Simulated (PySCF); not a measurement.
# SVWN5/aug-cc-pVDZ run of B2O2 (diboron dioxide)

Aim: the vertical electron affinity of B2O2 (diboron dioxide) at SVWN5/aug-cc-pVDZ, from 2 runs. Input form: a Python script.

The results are computed with PySCF 2.14.0.

1 further run of the same task is left out (set aside as unsound or not needed). Runs told in other sessions of the task aren't counted.

### 1 The structure to begin with

B2O2: 4 atoms, total charge 0, spin state singlet. SMILES: `O=BB=O`. The coordinates come from a GFN2-xTB relaxation.

Bond lengths: O1–B2 1.188 Å, B2–B3 1.619 Å, B3–O4 1.188 Å. Angles: O1–B2–B3 179.4°, B2–B3–O4 179.6°.

### 2 A single-point energy at SVWN5/aug-cc-pVDZ

Contents of input.py:

```python
from pyscf import gto, dft

mol = gto.Mole()
mol.atom = [
    ('O', (-0.733460, 0.451810, 1.802120)),
    ('B', (-0.300580, 0.189000, 0.727450)),
    ('B', (0.295060, -0.182970, -0.731290)),
    ('O', (0.738970, -0.457840, -1.798280)),
]
mol.max_memory = 1860
mol.verbose = 3
mol.basis = 'aug-cc-pvdz'
mol.build()

ks = dft.RKS(mol)
ks.xc = 'svwn'
ks.conv_tol = 1e-10
ks.grids.level = 5
ks.kernel()
if not ks.converged:
    ks = ks.newton().run(ks.mo_coeff, ks.mo_occ)

energy = ks.e_tot
print(f'total energy: {energy:.8f} hartree')
```

Started as:

```sh
$ OMP_NUM_THREADS=1 python input.py
```

Log:

```text
<dir> SyntaxWarning: invalid escape sequence '\W'
  S = {(paw_set(r)[0], bool(re.search(r"spin_orbit\W+true|paw_fr", str((r.get("files") or {}).get("input") or "")) or re.search("(?i)spin.orbit\W+(value\W+)?(true|yes)|value\W+spin-orbit", json.dumps(r.get("inputs"), default=str)))) for r in records}
converged SCF energy = -198.640181409078
total energy: -198.64018141 hartree
```

It took 7.5 s on 1 thread of Arm Neoverse V2, shared host; peak memory 0.3 GiB.

### 3 The doublet anion, same level

Contents of run.py:

```python
from pyscf import gto, dft

system = gto.M(
    atom='O -0.733460 0.451810 1.802120; B -0.300580 0.189000 0.727450; B 0.295060 -0.182970 -0.731290; O 0.738970 -0.457840 -1.798280',
    spin=1,
    max_memory=1860,
    basis='aug-cc-pvdz',
    verbose=4,
    charge=-1,
)

mf = dft.UKS(system)
mf.xc = 'svwn'
mf.grids.level = 5
mf.conv_tol = 1e-10
mf.kernel()
if not mf.converged:
    mf = mf.newton().run(mf.mo_coeff, mf.mo_occ)

e_final = mf.e_tot
print('E(%s) = %.9f' % ('SVWN5', e_final))
```

Started as:

```sh
$ OMP_NUM_THREADS=1 python run.py
```

Log:

```text
<dir> SyntaxWarning: invalid escape sequence '\W'
  S = {(paw_set(r)[0], bool(re.search(r"spin_orbit\W+true|paw_fr", str((r.get("files") or {}).get("input") or "")) or re.search("(?i)spin.orbit\W+(value\W+)?(true|yes)|value\W+spin-orbit", json.dumps(r.get("inputs"), default=str)))) for r in records}

PySCF version 2.14.0

[INPUT] num. atoms = 4
[INPUT] num. electrons = 27
[INPUT] charge = -1
[INPUT] spin (= nelec alpha-beta = 2S) = 1
[INPUT] symmetry False subgroup None
[INPUT] Mole.unit = angstrom
[INPUT] Symbol           X                Y                Z      unit          X                Y                Z       unit  Magmom
[INPUT]  1 O     -0.733460000000   0.451810000000   1.802120000000 AA   -1.386038523323   0.853797160340   3.405513243601 Bohr   0.0
[INPUT]  2 B     -0.300580000000   0.189000000000   0.727450000000 AA   -0.568013878522   0.357158237543   1.374681269315 Bohr   0.0
[INPUT]  3 B      0.295060000000  -0.182970000000  -0.731290000000 AA    0.557582590314  -0.345763189012  -1.381937817633 Bohr   0.0
[INPUT]  4 O      0.738970000000  -0.457840000000  -1.798280000000 AA    1.396450914270  -0.865192208871  -3.398256695283 Bohr   0.0

nuclear repulsion = 67.3679120943379
number of shells = 32
number of NR pGTOs = 140
number of NR cGTOs = 92
basis = aug-cc-pvdz
ecp = {}

[... 34 lines left out ...]
[... the frontier-level lines of each cycle are left out ...]
[... 7 lines left out ...]
[... 50 lines left out ...]
converged SCF energy = -198.654878397585  <S^2> = 0.75045821  2S+1 = 2.0004582
E(SVWN5) = -198.654878398
```

Run time: 15 s. Hardware: 1 thread of Arm Neoverse V2, shared host; peak memory 0.31 GiB.

### 4 Results

Level: SVWN5/aug-cc-pVDZ.

| quantity | value |
| --- | --- |
| singlet B2O2: total energy | -198.64018 Eh |
| singlet B2O2: dipole moment | 0.04 D |
| singlet B2O2: HOMO energy | -9.76 eV |
| singlet B2O2: LUMO energy | -3.54 eV |
| singlet B2O2: HOMO–LUMO gap | 6.23 eV |
| doublet anion: total energy | -198.65488 Eh |
| doublet anion: HOMO energy (highest over α and β) | 2.22 eV |
| doublet anion: LUMO energy (lowest over α and β) | 2.30 eV |
| doublet anion: ⟨S²⟩ | 0.750 |
| vertical electron affinity (to the doublet anion) | 0.400 eV |

In words: At fixed nuclei the extra electron is bound by 0.40 eV (9.2 kcal/mol). Mulliken charges (doublet anion) run from -0.31 on B2 to -0.19 on O4; in a basis this large or diffuse they mean little. The HOMO (doublet anion) lies at positive energy, 2.22 eV, from the functional's self-interaction, a short basis or an electron that isn't bound; only total energies against the neutral tell.
